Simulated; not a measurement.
# Cd2TeO (ordered alloy on wurtzite lattice): Wannier functions and tight-binding models

Aim: build maximally localised Wannier functions for Cd2TeO (ordered alloy on wurtzite lattice) from several sets of trial orbitals, and check spreads and centres. The runs, in order: PBE, anion s p, 6×6×4; PBE, anion s p, 6×6×2; PBE, anion p, 6×6×4; PBE, all s p, disentangled, 6×6×4; PBE, metal d and anion p, 6×6×4; PBE, metal d and anion p, disentangled, 6×6×4; PBE, metal d, 6×6×4; r2SCAN, anion s p, 6×6×4; r2SCAN, metal d and anion p, 6×6×4; r2SCAN, all s p, disentangled, 6×6×4 (level, trial orbitals, Wannier mesh).

Program: an electronic-structure code. Level of theory: plane waves, PAW. These are calculated values, not measurements.

1 further run of the same task is left out (it didn't finish).

## (1) The structure to begin with

Symmetry: P3m1, No. 156, trigonal system. Conventional cell: a = 4.036 Å, b = 4.036 Å, c = 6.931 Å, α = 90.00°, β = 90.00°, γ = 120.00°. O (site symmetry 3m) has 4 Cd at 2.15 to 2.37 Å as nearest neighbours. Te (site symmetry 3m) is surrounded by 4 Cd at 2.75 to 2.86 Å. Around Cd (site symmetry 3m) lie 1 O at 2.15 Å and 3 Te at 2.75 Å. Cd (site symmetry 3m) is surrounded by 3 O at 2.37 Å and 1 Te at 2.86 Å.

Coordinates:

```
O Te Cd
1.0
     4.03627    0.00000    0.00000
    -2.01814    3.49552    0.00000
     0.00000    0.00000    6.93096
O Te Cd
1 1 2
Direct
  0.66667 0.33333 0.00472
  0.33333 0.66667 0.48198
  0.66667 0.33333 0.69383
  0.33333 0.66667 0.06947
```

Cell and atoms come from an earlier r2SCAN relaxation. No run includes spin-orbit coupling, which matters for Te.

## (2) PBE, anion s p, 6×6×4

File input.yaml:

```yaml
crystal:
  lattice:
    - [4.0362731999, 0.0, 0.0]
    - [-2.0181365999, 3.4955151277, 0.0]
    - [0.0, 0.0, 6.930960447]
  atoms:
    - { symbol: O, position: [0.6666666667, 0.3333333333, 0.0047225656] }
    - { symbol: Te, position: [0.3333333333, 0.6666666667, 0.4819767945] }
    - { symbol: Cd, position: [0.6666666667, 0.3333333333, 0.6938280358] }
    - { symbol: Cd, position: [0.3333333333, 0.6666666667, 0.0694726041] }
kpoints:
  mp_grid: { grid: [6, 6, 4] }
  band_path:
    path:
      - [[0.0, 0.0, 0.0], [0.5, 5.296054615734e-17, -3.138092333648e-18], [0.3333333333333, 0.3333333333333, -2.092061555765e-18], [0.0, 0.0, 0.0], [2.299670567927e-36, 1.804316657513e-35, 0.5], [0.5, 5.322584945324e-17, 0.5], [0.3333333333333, 0.3333333333333, 0.5], [2.299670567927e-36, 1.804316657513e-35, 0.5]]
      - [[0.5, 5.322584945324e-17, 0.5], [0.5, 5.296054615734e-17, -3.138092333648e-18]]
      - [[0.3333333333333, 0.3333333333333, 0.5], [0.3333333333333, 0.3333333333333, -2.092061555765e-18]]
    npoints: 10
hamiltonian:
  xc: pbe
scf:
  occupations: { method: fermi_dirac, width: 0.02 }
  n_extra_bands: 6
output:
  forces: false
  stress: false
  eigenvalues: true
  wannier:
    kmesh: [6, 6, 4]
    projections:
      - { species: O, l: s, shell: 2 }
      - { species: O, l: p, shell: 2 }
      - { species: Te, l: s, shell: 5 }
      - { species: Te, l: p, shell: 5 }
    minimise: true
    write_hr: true
    conv_tol: 1.0e-08
    max_iter: 3000
```

The run is started by

```console
dft run input.yaml --threads 4 --pin off --max-ram 3686MiB --backend cpu --events-out ev --progress --plain --runs-dir out
```

Output, shortened:

```text
Warning: RAYON_NUM_THREADS=4 ignored (pool sized by the plan → 4); use --threads N
scf.n_extra_bands = 6 over 31 filled bands (N_el = 62.0): the run solves 37 bands
[...]
Pseudopotentials: kind: paw
Pseudopotential: O, paw, valence charge 6, recommended cutoff 420 eV (normal), O.paw
Pseudopotential: Te, paw, valence charge 16, recommended cutoff 420 eV (normal), Te.paw
Pseudopotential: Cd, paw, valence charge 20, recommended cutoff 420 eV (normal), Cd.paw
Functional definition: PBE
[...]
Crystal: 4 atoms, lattice volume = 97.788 Å³
Basis set: ecut = 420 eV, 1919 PW (Γ)
Bands: 37, of which v1, the nominal top of the filled ones, is band 31 counted from 1 (30 counted from 0)
Symmetry: 6 space group operations
[...]
NSCF: frozen V_eff on 26 k-points
the Wannier pass solved 26 of the 144 points of its mesh, and has the states at the others by symmetry: states obtained by the crystal's operations at points that were solved too leave a residual of 5.16e-13 eV (read by the count's bands and the next), within 5.56e-6 eV
SCF converged after 7 iterations
Free energy (F): -24055.828260 eV
[...]
E sigma→0 (E₀):  -24055.827443 eV
Entropy (-TS):   -0.001633 eV (-0.408 meV/atom)
Fermi energy:    9.179517 eV
[...]
--- Band table (eV; the first three rows and the last of 24) ---
[...]
Wannier search: line search 1 of at most 3000: gauge-dependent spread (as the search counts it) 2.7415420 Å², largest recent change 5.0e-1 Å² and fall left 1.0e-2 Å² against conv_tol 1.0e-8 Å², 0 stops escaped
```

Wall time 5.9 s (4 threads of Intel Xeon 6975P-C (Granite Rapids), shared host); peak memory 0.58 GiB.

wannier.win, as written (k points left out):

```
! dft wannier90 interface
! projections by site (counted from 0) and shell: 0 2S, 0 2P, 1 5S, 1 5P
! states of the run's bands (counted from 1): 14-15, combinations of 26-32
! their least projectability: 0.6778
num_bands = 8
num_wann  = 8
num_iter  = 2000
conv_tol = 1e-8
conv_window = 5
guiding_centres = true
write_hr = true

begin unit_cell_cart
Ang
  4.036273199884004  -2.886751587487662e-11  0.0
  -2.018136599917002  3.4955151277282868  0.0
  0.0  0.0  6.930960447
end unit_cell_cart

begin atoms_frac
O  0.6666666666666666  0.33333333333333326  0.0047225656
Te  0.3333333333333333  0.6666666666666666  0.4819767945
Cd  0.6666666666666666  0.33333333333333326  0.6938280358
Cd  0.3333333333333333  0.6666666666666666  0.0694726041
end atoms_frac

mp_grid = 6 6 4
```

wannier.win names the bands that the functions span: 14-15, combinations of 26-32 (counted from 1; 31 are filled by count, though the bands overlap). Combinations are drawn from entangled bands, so such a model needn't follow any one band.

The head of wannier.spreads.toml:

```toml
omega_i_ang2 = 15.782911950480752
omega_d_ang2 = 0.020660740465212366
omega_od_ang2 = 0.8227806248179999
omega_total_ang2 = 16.626353315763964
least_projectability = 0.6778260367979732
b_vectors_match_mmn = true
n_iter = 25
converged = true
rejected_fitted_steps = 0
```

The functions (centres in Å, on-site energies from the highest level of the last filled band):

| n | x | y | z | spread (Å²) | on-site (eV) | nearest atoms | distance (Å) |
| --- | --- | --- | --- | --- | --- | --- | --- |
| 1 | 2.018 | 1.165 | -0.449 | 1.430 | -6.351 | O1 | 0.48 |
| 2 | 1.684 | 1.358 | 0.084 | 1.335 | -7.601 | O1 | 0.39 |
| 3 | 2.353 | 1.358 | 0.084 | 1.335 | -7.601 | O1 | 0.39 |
| 4 | 2.018 | 0.779 | 0.084 | 1.335 | -7.601 | O1 | 0.39 |
| 5 | -0.558 | 2.008 | 3.705 | 2.675 | -4.868 | Te2 | 0.74 |
| 6 | 0.000 | 2.330 | 2.786 | 3.166 | -5.444 | Te2 | 0.55 |
| 7 | 0.558 | 2.008 | 3.705 | 2.675 | -4.868 | Te2 | 0.74 |
| 8 | 0.000 | 2.974 | 3.705 | 2.675 | -4.868 | Te2 | 0.74 |

## (3) PBE, anion s p, 6×6×2

Edit input.yaml of step 2 so:

```diff
@@ -28,3 +28,3 @@
   wannier:
-    kmesh: [6, 6, 4]
+    kmesh: [6, 6, 2]
     projections:
```

The run is started by

```console
dft run input.yaml --threads 4 --pin off --max-ram 3686MiB --backend cpu --events-out ev --progress --plain --runs-dir out
```

Output:

```text
Warning: RAYON_NUM_THREADS=4 ignored (pool sized by the plan → 4); use --threads N
scf.n_extra_bands = 6 over 31 filled bands (N_el = 62.0): the run solves 37 bands
Engine: dft, x86_64-unknown-linux-gnu
[... 5 set-up lines as earlier in the session ...]
  parameter kappa = 0.804
  parameter beta = 0.06672455060314922
  exchange = pbe_x(kappa = kappa, mu = beta*pi^2/3)
  correlation = pbe_c(beta = beta)
Crystal: 4 atoms, lattice volume = 97.788 Å³
Basis set: ecut = 420 eV, 1919 PW (Γ)
Bands: 37, of which v1, the nominal top of the filled ones, is band 31 counted from 1 (30 counted from 0)
[... 1 set-up line as earlier in the session ...]
Space group: P3m1 (ITA 156), of the structure as read, at distance tolerance 4.6e-5 Å
k-points: 24 of 144 (time reversal used)
Non-local potential: O, projectors of the file, l = 0: 2, l = 1: 2, l = 2: 1
Non-local potential: Te, projectors of the file, l = 0: 2, l = 1: 2, l = 2: 2, l = 3: 2
Non-local potential: Cd, projectors of the file, l = 0: 3, l = 1: 2, l = 2: 2, l = 3: 1
PAW form: soft (Blöchl's): semilocal exchange-correlation on the pseudo side does not see the compensation charge
PAW one-centre angular grid: O, 110 points (default); XC on 64 Gauss nodes
PAW one-centre angular grid: Te, 590 points (default); XC on 64 Gauss nodes
PAW one-centre angular grid: Cd, 590 points (default); XC on 64 Gauss nodes
Initial density: superposition of atomic densities (neutral atoms: chi_scale 0, normalization atom), corrected by the library's trained network
Initial wavefunctions: pseudopotential atomic-orbital guess
Functional: x = pbe(κ = 0.804, μ = 0.2195149727645171), c = pbe(β = 0.06672455060314922)
SCF iter   1: F=—  HF=-24055.828904 eV  |F-HF|=—  |Δ(HF+E_count)|=         —  Δρ=1.93e-3  dr2=7.30e-3  ethr=1.77e-3  ⟨swp⟩=6.8  Hψ=3590  notcnv=0  defer=1
preconditioner: auto → LDOS  [insulator: Δε(μ)=0.165 eV  Ē_g=11.527 eV  σ=0.020 eV  W_gap=0.90  n_scr=22 (ndim 8)  ℏωp=22.5 eV  f_vac=0.133  D(μ)=0.67/eV (n_scr^D=2)  ε∞_Penn≈4.8  β→1.0]
SCF iter   2: F=—  HF=-24055.832645 eV  |F-HF|=—  |Δ(HF+E_count)|=   3.74e-3  Δρ=4.13e-3  dr2=2.84e-2  ethr=1.18e-5  ⟨swp⟩=3.0  Hψ=1830  notcnv=0  defer=38
SCF iter   3: F=—  HF=-24055.828325 eV  |F-HF|=—  |Δ(HF+E_count)|=   4.32e-3  Δρ=4.16e-4  dr2=3.63e-4  ethr=1.18e-5  ⟨swp⟩=2.8  Hψ=1417  notcnv=0  defer=38
SCF iter   4: F=—  HF=-24055.828294 eV  |F-HF|=—  |Δ(HF+E_count)|=   3.12e-5  Δρ=3.60e-4  dr2=1.41e-4  ethr=5.85e-7  ⟨swp⟩=2.0  Hψ=1231  notcnv=0  defer=38
SCF iter   5: F=—  HF=-24055.828266 eV  |F-HF|=—  |Δ(HF+E_count)|=   2.76e-5  Δρ=8.53e-5  dr2=9.50e-6  ethr=2.27e-7  ⟨swp⟩=2.0  Hψ=1512  notcnv=0  defer=38
SCF iter   6: F=—  HF=-24055.828260 eV  |F-HF|=—  |Δ(HF+E_count)|=   6.54e-6  Δρ=1.19e-5  dr2=2.01e-7  ethr=1.53e-8  ⟨swp⟩=2.0  Hψ=1320  notcnv=0  defer=37
SCF iter   7: F=-24055.828260 eV  HF=-24055.828260 eV  |F-HF|=1.82e-11  |Δ(HF+E_count)|=   3.09e-8  Δρ=4.69e-6  dr2=2.12e-8  ethr=1.61e-10  ⟨swp⟩=7.8  Hψ=2969  notcnv=0
SCF 1 converged in 7 iterations: F = -24055.828260 eV  dr2 = 2.12e-8
NSCF: frozen V_eff on 93 k-points
NSCF: frozen V_eff on 17 k-points
the Wannier pass solved 17 of the 72 points of its mesh, and has the states at the others by symmetry: states obtained by the crystal's operations at points that were solved too leave a residual of 4.77e-13 eV (read by the count's bands and the next), within 8.33e-6 eV
NSCF: frozen V_eff on 17 k-points
the Wannier pass solved 17 of the 72 points of its mesh, and has the states at the others by symmetry: states obtained by the crystal's operations at points that were solved too leave a residual of 4.27e-13 eV (read by the count's bands and the next), within 8.33e-6 eV
SCF converged after 7 iterations
Free energy (F): -24055.828260 eV
Harris-Foulkes:  -24055.828260 eV  (|F-HF|=1.82e-11)
Internal energy: -24055.826627 eV  (E = F + TS)
E sigma→0 (E₀):  -24055.827443 eV
Entropy (-TS):   -0.001633 eV (-0.408 meV/atom)
Fermi energy:    9.179517 eV
--- Per-component energies (eV) ---
  E_band       = -1228.543027
  E_kinetic    = 1363.042644
  E_local      = -9067.868082  (includes V_loc(G=0)·N_el)
  E_nonlocal   = -193.859388
  E_hartree    = 4403.826031
  E_xc         = -550.610756
  E_vxc        = -640.242854  (∫ρ·V_xc dr)
  E_paw        = -12987.575329  (= ΣΔE_a)
  E_vpaw       = -1497.270352  (= ΣTr[D̂ρ^β])
  E_aug_tail   = 0.002197  (compensation charges beyond the density's cutoff)
  E_ewald      = -7022.783945
  E_smearing   = -0.001633  (= −TS)
  E_closure    = -0.000000  (closes the sum)
  Σ components = -24055.828260   (vs F -24055.828260, Δ=0.00e0)
--- Band table (eV; the first three rows and the last of 24) ---
  k-point 0: bands = ["-93.2452", "-93.2423", "-54.3977", "-54.3471", "-54.3471", "-54.2831", "-54.2831", "-54.2452", "-27.2692", "-27.2477", "-27.2477", "-27.1808", "-27.1808", "-8.6815", "-2.6074", "0.4389", "0.4389", "0.4900", "0.5701", "0.5701", "0.8030", "0.8030", "0.9381", "0.9381", "0.9614", "3.7596", "6.7880", "6.7880", "7.2001", "7.6651", "9.4812", "9.4812", "12.6559", "14.9985", "15.3754", "15.3754", "15.8049"]
  k-point 1: bands = ["-93.2452", "-93.2423", "-54.3977", "-54.3471", "-54.3471", "-54.2831", "-54.2831", "-54.2452", "-27.2692", "-27.2477", "-27.2477", "-27.1808", "-27.1808", "-8.6805", "-2.5949", "0.4422", "0.4422", "0.5043", "0.5602", "0.5602", "0.7986", "0.8131", "0.8131", "0.9338", "0.9338", "4.1600", "6.3160", "6.8005", "6.8005", "8.6611", "9.4673", "9.4673", "12.2723", "13.7637", "15.3559", "15.3559", "16.6113"]
  k-point 2: bands = ["-93.2452", "-93.2423", "-54.3977", "-54.3471", "-54.3471", "-54.2831", "-54.2831", "-54.2452", "-27.2692", "-27.2477", "-27.2477", "-27.1808", "-27.1808", "-8.6796", "-2.5820", "0.4463", "0.4463", "0.5499", "0.5499", "0.5750", "0.5971", "0.8239", "0.8239", "0.9286", "0.9286", "4.7651", "5.5845", "6.8132", "6.8132", "9.4533", "9.4533", "9.5220", "11.4249", "13.4165", "15.3401", "15.3401", "16.6239"]
  k-point 23: bands = ["-93.2452", "-93.2423", "-54.3977", "-54.3475", "-54.3475", "-54.2837", "-54.2835", "-54.2451", "-27.2671", "-27.2484", "-27.2483", "-27.1786", "-27.1785", "-8.5820", "-1.9037", "0.4707", "0.4934", "0.5992", "0.7201", "0.7551", "0.8125", "0.8574", "0.9132", "1.2310", "1.4272", "4.3278", "4.6590", "5.4212", "6.3662", "6.4564", "7.5405", "11.3990", "12.0917", "12.6463", "12.6650", "15.4352", "16.5198"]
Wannier search: line search 1 of at most 3000: gauge-dependent spread (as the search counts it) 2.7770875 Å², largest recent change 4.1e-1 Å² and fall left 1.0e-2 Å² against conv_tol 1.0e-8 Å², 0 stops escaped
```

Run time: 4.9 s. Hardware: 4 threads of Intel Xeon 6975P-C (Granite Rapids), shared host; peak memory 0.52 GiB.

wannier.win names the bands that the functions span: 14-15, combinations of 26-32 (counted from 1; 31 are filled by count, though the bands overlap). Combinations are drawn from entangled bands, so such a model needn't follow any one band.

The head of wannier.spreads.toml:

```toml
omega_i_ang2 = 14.923226439384536
omega_d_ang2 = 0.020779661095837103
omega_od_ang2 = 0.9013789479246124
omega_total_ang2 = 15.845385048404985
least_projectability = 0.6778260367714571
b_vectors_match_mmn = true
n_iter = 29
converged = true
rejected_fitted_steps = 1
```

The functions (centres in Å, on-site energies from the highest level of the last filled band):

| n | x | y | z | spread (Å²) | on-site (eV) | nearest atoms | distance (Å) |
| --- | --- | --- | --- | --- | --- | --- | --- |
| 1 | 2.353 | 1.358 | 0.091 | 1.284 | -7.607 | O1 | 0.39 |
| 2 | 2.018 | 1.165 | -0.437 | 1.322 | -6.312 | O1 | 0.47 |
| 3 | 1.684 | 1.358 | 0.091 | 1.284 | -7.607 | O1 | 0.39 |
| 4 | 2.018 | 0.779 | 0.091 | 1.284 | -7.607 | O1 | 0.39 |
| 5 | -0.560 | 2.007 | 3.715 | 2.579 | -4.905 | Te2 | 0.75 |
| 6 | 0.000 | 2.330 | 2.746 | 2.935 | -5.345 | Te2 | 0.59 |
| 7 | 0.560 | 2.007 | 3.715 | 2.579 | -4.905 | Te2 | 0.75 |
| 8 | 0.000 | 2.977 | 3.715 | 2.579 | -4.905 | Te2 | 0.75 |

## (4) PBE, anion p, 6×6×4

Edit input.yaml of step 3 so:

```diff
@@ -28,8 +28,4 @@
   wannier:
-    kmesh: [6, 6, 2]
-    projections:
-      - { species: O, l: s, shell: 2 }
-      - { species: O, l: p, shell: 2 }
-      - { species: Te, l: s, shell: 5 }
-      - { species: Te, l: p, shell: 5 }
+    kmesh: [6, 6, 4]
+    projections: [{ species: O, l: p, shell: 2 }, { species: Te, l: p, shell: 5 }]
     minimise: true
@@ -38 +34,5 @@
     max_iter: 3000
+  write_density: true
+  write_potential: true
+  elf: true
+  volumetric_format: npy
```

The run is started by

```console
dft run input.yaml --threads 4 --pin off --max-ram 3686MiB --backend cpu --events-out ev --progress --plain --runs-dir out
```

Output, shortened:

```text
Warning: RAYON_NUM_THREADS=4 ignored (pool sized by the plan → 4); use --threads N
scf.n_extra_bands = 6 over 31 filled bands (N_el = 62.0): the run solves 37 bands
[...]
[... 4 set-up lines as earlier in the session ...]
[...]
SCF converged after 7 iterations
Free energy (F): -24055.828260 eV
[...]
E sigma→0 (E₀):  -24055.827443 eV
Entropy (-TS):   -0.001633 eV (-0.408 meV/atom)
Fermi energy:    9.179517 eV
[...]
--- Band table (eV; the first three rows and the last of 24) ---
[...]
Wannier search: line search 1 of at most 3000: gauge-dependent spread (as the search counts it) 0.3709397 Å², largest recent change 9.4e-2 Å² and fall left 6.8e-5 Å² against conv_tol 1.0e-8 Å², 0 stops escaped
```

Wall time 5.8 s (4 threads of Intel Xeon 6975P-C (Granite Rapids), shared host); peak memory 0.59 GiB.

wannier.win names the bands that the functions span: combinations of 26-32 (counted from 1; 31 are filled by count, though the bands overlap). Combinations are drawn from entangled bands, so such a model needn't follow any one band.

The head of wannier.spreads.toml:

```toml
omega_i_ang2 = 15.642335332075575
omega_d_ang2 = 0.018925588698300497
omega_od_ang2 = 0.3498222383308406
omega_total_ang2 = 16.011083159104714
least_projectability = 0.7386538115182812
b_vectors_match_mmn = true
n_iter = 50
converged = true
rejected_fitted_steps = 0
```

The functions (centres in Å, on-site energies from the highest level of the last filled band):

| n | x | y | z | spread (Å²) | on-site (eV) | nearest atoms | distance (Å) |
| --- | --- | --- | --- | --- | --- | --- | --- |
| 1 | 2.021 | 1.166 | -0.223 | 1.845 | -3.629 | O1 | 0.26 |
| 2 | 1.943 | 1.251 | 0.022 | 1.784 | -3.702 | O1 | 0.11 |
| 3 | 2.089 | 1.079 | 0.022 | 1.784 | -3.703 | O1 | 0.11 |
| 4 | 0.038 | 2.308 | 3.206 | 3.845 | -3.387 | Te2 | 0.14 |
| 5 | -0.104 | 2.201 | 3.598 | 3.376 | -2.526 | Te2 | 0.31 |
| 6 | 0.060 | 2.485 | 3.598 | 3.376 | -2.525 | Te2 | 0.31 |

[end of part 1 of 4]
